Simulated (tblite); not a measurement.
# C3H8Ge (SMILES [GeH3][CH]1CC1): IPEA1-xTB (ALPB aniline)

Aim: the energy difference between two shapes of C3H8Ge at IPEA1-xTB (ALPB aniline), from 2 runs. Input form: a Python script.

The calculation is run with tblite 0.8.0.

5 further runs of the same task are left out: 5 set aside as unsound or not needed.

### 1 The system as given

C3H8Ge: 12 atoms, total charge 0, spin state singlet. SMILES: `[GeH3][CH]1CC1`. The shape comes from GFN2-xTB, which is rough for such elements, and wasn't checked as a minimum.

Bond lengths: Ge1–C2 1.950 Å, C2–C3 1.502 Å, C2–C4 1.502 Å, C3–C4 1.490 Å, Ge1–H5 1.495 Å, Ge1–H6 1.496 Å, Ge1–H7 1.495 Å, C2–H8 1.084 Å, C3–H9 1.081 Å, C3–H10 1.080 Å, C4–H11 1.081 Å, C4–H12 1.080 Å. Some angles: Ge1–C2–C3 119.6°, Ge1–C2–C4 119.6°, C3–C2–C4 59.5°, C2–C3–C4 60.3°, C2–C4–C3 60.2°, Ge1–C2–H8 115.4°, C3–C2–H8 115.7°, C4–C2–H8 115.7°, C2–Ge1–H5 111.9°, C2–Ge1–H6 112.0°.

### 2 The polarisability at IPEA1-xTB (ALPB aniline)

molecule.sdf reads:

```

     RDKit          3D

 12 12  0  0  0  0  0  0  0  0999 V2000
   -0.9954    1.2736   -0.5785 Ge  0  0  0  0  0  4  0  0  0  0  0  0
   -0.3676   -0.2720    0.4303 C   0  0  0  0  0  0  0  0  0  0  0  0
    1.0815   -0.3693    0.8113 C   0  0  0  0  0  0  0  0  0  0  0  0
    0.5297   -1.2767   -0.2338 C   0  0  0  0  0  0  0  0  0  0  0  0
   -2.2260    0.9622   -1.3691 H   0  0  0  0  0  0  0  0  0  0  0  0
   -1.3170    2.4309    0.3132 H   0  0  0  0  0  0  0  0  0  0  0  0
    0.0622    1.7143   -1.5388 H   0  0  0  0  0  0  0  0  0  0  0  0
   -1.0711   -0.6743    1.1502 H   0  0  0  0  0  0  0  0  0  0  0  0
    1.7485    0.4203    0.4935 H   0  0  0  0  0  0  0  0  0  0  0  0
    1.3337   -0.7848    1.7759 H   0  0  0  0  0  0  0  0  0  0  0  0
    0.8223   -1.1024   -1.2599 H   0  0  0  0  0  0  0  0  0  0  0  0
    0.3992   -2.3219    0.0058 H   0  0  0  0  0  0  0  0  0  0  0  0
  2  1  1  0
  3  2  1  0
  4  3  1  0
  4  2  1  0
  5  1  1  0
  6  1  1  0
  7  1  1  0
  8  2  1  0
  9  3  1  0
 10  3  1  0
 11  4  1  0
 12  4  1  0
M  END
$$$$
```

job.py reads:

```python
import json
import numpy as np
from tblite.interface import Calculator
from tblite.library import ffi
from rdkit import Chem

mol = Chem.MolFromMolFile("molecule.sdf", removeHs=False, sanitize=False)
symbols = [a.GetSymbol() for a in mol.GetAtoms()]
numbers = np.array([a.GetAtomicNum() for a in mol.GetAtoms()])
positions = mol.GetConformer().GetPositions() / 0.5291772

def dipole(field):
    tb = Calculator("IPEA1-xTB", numbers, positions, charge=0, uhf=0)
    tb.set("verbosity", 0)
    tb.set("accuracy", 0.01)
    tb.add("alpb-solvation", "aniline")
    tb.add("electric-field", ffi.new("double[3]", list(field)))
    return tb.singlepoint()

F = 0.001  # field step, atomic units
result = dipole([0.0, 0.0, 0.0])
alpha = np.array([(dipole(F * v).get('dipole') - dipole(-F * v).get('dipole')) / (2 * F) for v in np.eye(3)])
print(f"E = {result.get('energy'):.8f} Eh")
print("polarizability tensor (bohr^3)")
for row in alpha:
    print("".join(f"{v:12.4f}" for v in row))
w = np.linalg.eigvalsh((alpha + alpha.T) / 2)
print("principal values", np.round(w, 3), " isotropic %.3f" % w.mean())
out = {k: np.asarray(result.get(k)).tolist() for k in ("energy", "gradient", "charges", "dipole", "orbital-energies", "orbital-occupations")}
out.update(symbols=symbols, positions=(positions * 0.529177210903).tolist(), alpha=alpha.tolist())
json.dump(out, open("results.json", "w"))
```

Started as:

```sh
$ python job.py
```

Standard output:

```text
E = -13.95544396 Eh
polarizability tensor (bohr^3)
     52.1596     -6.8281      3.2923
     -6.8283     55.1134     -3.1687
      3.2924     -3.1685     48.2987
principal values [46.179 47.28  62.113]  isotropic 51.857
```

Run time: 0.18 s. Hardware: 1 thread of Arm Neoverse V2, shared host.

### 3 The distorted shape at the same level

molecule.sdf reads:

```

     RDKit          3D

 12 12  0  0  0  0  0  0  0  0999 V2000
   -0.9847    1.2491   -0.5881 Ge  0  0  0  0  0  4  0  0  0  0  0  0
   -0.3525   -0.2939    0.4321 C   0  0  0  0  0  0  0  0  0  0  0  0
    1.0482   -0.4212    0.7817 C   0  0  0  0  0  0  0  0  0  0  0  0
    0.5639   -1.3074   -0.2814 C   0  0  0  0  0  0  0  0  0  0  0  0
   -2.2538    0.9688   -1.3656 H   0  0  0  0  0  0  0  0  0  0  0  0
   -1.3391    2.4097    0.3386 H   0  0  0  0  0  0  0  0  0  0  0  0
    0.1158    1.7090   -1.5418 H   0  0  0  0  0  0  0  0  0  0  0  0
   -1.0583   -0.6824    1.1458 H   0  0  0  0  0  0  0  0  0  0  0  0
    1.7385    0.4526    0.4969 H   0  0  0  0  0  0  0  0  0  0  0  0
    1.3620   -0.8217    1.7391 H   0  0  0  0  0  0  0  0  0  0  0  0
    0.8224   -1.1474   -1.2316 H   0  0  0  0  0  0  0  0  0  0  0  0
    0.4128   -2.3108   -0.0171 H   0  0  0  0  0  0  0  0  0  0  0  0
  2  1  1  0
  3  2  1  0
  4  3  1  0
  4  2  1  0
  5  1  1  0
  6  1  1  0
  7  1  1  0
  8  2  1  0
  9  3  1  0
 10  3  1  0
 11  4  1  0
 12  4  1  0
M  END
$$$$
```

xtb_job.py reads:

```python
import json
import numpy as np
from tblite.interface import Calculator
from tblite.library import ffi
from rdkit import Chem

mol = Chem.MolFromMolFile("molecule.sdf", removeHs=False, sanitize=False)
symbols = [a.GetSymbol() for a in mol.GetAtoms()]
numbers = np.array([a.GetAtomicNum() for a in mol.GetAtoms()])
positions = mol.GetConformer().GetPositions() / 0.529177210903

def dipole(field):
    calc = Calculator("IPEA1-xTB", numbers, positions, charge=0, uhf=0)
    calc.set("verbosity", 0)
    calc.set("accuracy", 0.01)
    calc.add("alpb-solvation", "aniline")
    calc.add("electric-field", ffi.new("double[3]", list(field)))
    return calc.singlepoint()

F = 0.001  # field step, atomic units
res = dipole([0.0, 0.0, 0.0])
alpha = np.array([(dipole(F * v).get('dipole') - dipole(-F * v).get('dipole')) / (2 * F) for v in np.eye(3)])
print(f"E = {res.get('energy'):.8f} Eh")
print("polarizability tensor (bohr^3)")
for row in alpha:
    print("".join(f"{v:12.4f}" for v in row))
w = np.linalg.eigvalsh((alpha + alpha.T) / 2)
print("principal values", np.round(w, 3), " isotropic %.3f" % w.mean())
out = {k: np.asarray(res.get(k)).tolist() for k in ("energy", "gradient", "charges", "dipole", "orbital-energies", "orbital-occupations")}
out.update(symbols=symbols, positions=(positions * 0.529177210903).tolist(), alpha=alpha.tolist())
json.dump(out, open("results.json", "w"))
```

Started as:

```sh
$ python xtb_job.py
```

Standard output:

```text
E = -13.93803309 Eh
polarizability tensor (bohr^3)
     53.5561     -7.1827      2.9481
     -7.1828     55.7541     -3.0403
      2.9481     -3.0400     48.1909
principal values [46.875 47.507 63.119]  isotropic 52.500
```

It took 0.18 s on 1 thread of Arm Neoverse V2, shared host.

### 4 Summary of results

Level: IPEA1-xTB (ALPB aniline).

| quantity | value |
| --- | --- |
| first shape: total energy | -13.95544 Eh |
| first shape: dipole moment | 2.80 D |
| first shape: HOMO energy | -12.78 eV |
| first shape: LUMO energy | -6.59 eV |
| first shape: HOMO–LUMO gap | 6.20 eV |
| first shape: largest force on an atom | 1.276 eV/Å |
| first shape: mean static polarisability | 51.9 bohr³ |
| distorted shape: total energy | -13.93803 Eh |
| distorted shape: dipole moment | 2.93 D |
| distorted shape: HOMO energy | -12.60 eV |
| distorted shape: LUMO energy | -6.59 eV |
| distorted shape: HOMO–LUMO gap | 6.01 eV |
| distorted shape: largest force on an atom | 5.136 eV/Å |
| distorted shape: mean static polarisability | 52.5 bohr³ |
| energy change with the atoms displaced | 0.474 eV |

In words: With the atoms displaced the energy rises by 0.47 eV (45.7 kJ/mol). The first shape isn't relaxed at this level, so the change isn't measured from a minimum. The largest force (first shape) is 1.28 eV/Å: the shape isn't a stationary point for this species at this level. Mulliken charges (distorted shape) run from -0.42 on Ge1 to +0.08 on H8.
